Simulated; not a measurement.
# ZrSiO3: the cost of one run

Computed with an electronic-structure code (DFT PBE, scalar-relativistic, plane waves, PAW, unless a step's input says otherwise).

2 further runs of the same task are left out: 1 that didn't finish, 1 set aside as unsound or not needed. Runs told in other sessions of the task aren't counted.

## (1) The system as given

Symmetry: Amm2, No. 38, orthorhombic system. Conventional cell: a = 4.164 Å, b = 5.925 Å, c = 6.081 Å, α = 90.00°, β = 90.00°, γ = 90.00°. Zr (site symmetry mm2) is surrounded by 6 O at 2.02 to 2.24 Å. Pb (site symmetry mm2) is surrounded by 5 O at 2.38 to 2.67 Å. Around O (site symmetry m) lie 2 Zr at 2.02 to 2.24 Å and 2 Pb at 2.67 Å. O (site symmetry mm2) is surrounded by 2 Zr at 2.10 Å and 1 Pb at 2.38 Å.

Structure file:

```xyz
5
Lattice="4.1637 0.0000 0.0000 0.0000 2.9627 3.0404 0.0000 -2.9627 3.0404" Properties=species:S:1:pos:R:3 pbc="T T T"
Zr    2.0819    0.0000    3.0886
Pb    0.0000    0.0000    5.7663
O     2.0819   -1.5652    1.8040
O     2.0819    1.5652    1.8040
O     0.0000    0.0000    3.3896
```

It goes back to an entry of the Materials Project, which need not be the stable form.

It is the result of an earlier relaxation at this level (volume 15.00 Å³/atom; gap on the mesh: 2.70 eV).

## (2) Swap Pb → Si

ZrSiO3 starts from the relaxed positions of ZrPbO3, with all lengths scaled by 0.956, a guess from tabulated radii.

## (3) Probe: one point at the start (ZrSiO3)

File input.yaml:

```yaml
crystal:
  lattice:
    - [3.9816853408, 0.0, 0.0]
    - [0.0, 2.8331664894, 2.9074664789]
    - [0.0, -2.8331664894, 2.9074664789]
  atoms:
    - { symbol: Zr, position: [0.5, 0.5079262474, 0.5079262474] }
    - { symbol: Si, position: [0.0, 0.9482902416, 0.9482902416] }
    - { symbol: O, position: [0.5, 0.0325275255, 0.5608309834] }
    - { symbol: O, position: [0.5, 0.5608309834, 0.0325275255] }
    - { symbol: O, position: [0.0, 0.5574240021, 0.5574240021] }
basis:
  ecutwfc: 420
kpoints:
  mp_grid: { grid: [4, 4, 4] }
hamiltonian:
  xc: pbe
scf:
  occupations: { method: gaussian, width: 0.1 }
output:
  forces: true
  stress: true
  eigenvalues: true
```

Started as:

```sh
> dft run input.yaml --threads 1 --pin off --max-ram 2560MiB --backend cpu --events-out ev --progress --plain --runs-dir out
```

**Question.** How long does this run take on 1 thread of Arm Neoverse V2, shared host, and how much memory does it need?

About 2.4 s, with a peak of 0.34 GiB.
